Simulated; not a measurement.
# Ta2Sb3: a trial structure relaxed

Where does Ta2Sb3 go from the start given, Mg3P2 type (Pn-3m, No. 224)?

Computed with an electronic-structure code (DFT PBE, scalar-relativistic, plane waves, PAW, unless a step's input says otherwise).

### Step 1. Starting point

Symmetry: Pn-3m, No. 224, cubic system. The conventional cell has a = 6.450 Å, b = 6.450 Å, c = 6.450 Å, α = 90.00°, β = 90.00°, γ = 90.00°. Ta (site symmetry -3m) has 6 Sb at 2.79 Å as nearest neighbours. Sb (site symmetry -42m) is surrounded by 4 Ta at 2.79 Å.

Structure file:

```cif
data_structure
_symmetry_space_group_name_H-M 'P 1'
_symmetry_Int_Tables_number 1
_cell_length_a 6.4502
_cell_length_b 6.4502
_cell_length_c 6.4502
_cell_angle_alpha 90.000
_cell_angle_beta 90.000
_cell_angle_gamma 90.000
_cell_volume 268.36
loop_
_atom_site_label
_atom_site_type_symbol
_atom_site_fract_x
_atom_site_fract_y
_atom_site_fract_z
_atom_site_occupancy
Ta1 Ta 0.25000 0.25000 0.25000 1
Ta2 Ta 0.25000 0.75000 0.75000 1
Ta3 Ta 0.75000 0.75000 0.25000 1
Ta4 Ta 0.75000 0.25000 0.75000 1
Sb1 Sb 0.00000 0.50000 0.50000 1
Sb2 Sb 0.00000 0.50000 0.00000 1
Sb3 Sb 0.50000 0.00000 0.50000 1
Sb4 Sb 0.00000 0.00000 0.50000 1
Sb5 Sb 0.50000 0.00000 0.00000 1
Sb6 Sb 0.50000 0.50000 0.00000 1
```

This is candidate A: Mg3P2 type (Pn-3m, No. 224).

### Step 2. A first look at the start (candidate A)

File input.yaml:

```yaml
crystal:
  lattice:
    - [6.4501696504, 0.0, 0.0]
    - [0.0, 6.4501696504, 0.0]
    - [0.0, 0.0, 6.4501696504]
  atoms:
    - { symbol: Ta, position: [0.25, 0.25, 0.25] }
    - { symbol: Ta, position: [0.25, 0.75, 0.75] }
    - { symbol: Ta, position: [0.75, 0.75, 0.25] }
    - { symbol: Ta, position: [0.75, 0.25, 0.75] }
    - { symbol: Sb, position: [0.0, 0.5, 0.5] }
    - { symbol: Sb, position: [0.0, 0.5, 0.0] }
    - { symbol: Sb, position: [0.5, 0.0, 0.5] }
    - { symbol: Sb, position: [0.0, 0.0, 0.5] }
    - { symbol: Sb, position: [0.5, 0.0, 0.0] }
    - { symbol: Sb, position: [0.5, 0.5, 0.0] }
basis:
  ecutwfc: 420
kpoints:
  mp_grid: { grid: [4, 4, 4] }
hamiltonian:
  xc: pbe
scf:
  occupations: { method: gaussian, width: 0.1 }
  lower_state_search: "off"
output:
  forces: true
  stress: true
  eigenvalues: true
```

The run is started by

```sh
> dft run input.yaml --threads 1 --pin off --max-ram 2560MiB --backend cpu --events-out ev --progress --plain --runs-dir out
```

Log, shortened:

```text
[...]
SCF converged after 7 iterations
Free energy (F): -78627.288178 eV
[...]
E sigma→0 (E₀):  -78627.244000 eV
Entropy (-TS):   -0.088356 eV (-8.836 meV/atom)
Fermi energy:    11.684215 eV
[...]
--- Forces (eV/Å), atoms counted from 1 ---
  atom   1  Ta     0.00000000    -0.00000000     0.00000000
  atom   2  Ta     0.00000000    -0.00000000     0.00000000
  atom   3  Ta     0.00000000     0.00000000    -0.00000000
  atom   4  Ta     0.00000000    -0.00000000    -0.00000000
  atom   5  Sb     0.00000000     0.00000000    -0.00000000
  atom   6  Sb     0.00000000     0.00000000    -0.00000000
  atom   7  Sb     0.00000000     0.00000000     0.00000000
  atom   8  Sb    -0.00000000    -0.00000000    -0.00000000
[...]
--- Stress (GPa, compression-positive) ---
        6.346635       0.000000       0.000000
        0.000000       6.346635       0.000000
        0.000000       0.000000       6.346635
  P = ⅓ Tr σ = 6.3466 GPa (63.466 kbar)
--- Band table (eV; the first three rows and the last of 10) ---
[...]
```

Run time: 12 s. Hardware: 1 thread of Arm Neoverse V2, shared host; peak memory 0.56 GiB.

Read-out: pressure 6.3 GPa, largest force 0.00 eV/Å, gap on this mesh none (metal). Stress or forces are large, so a loose relaxation on a coarse mesh comes first.

(Continued in part 2 of 3.)
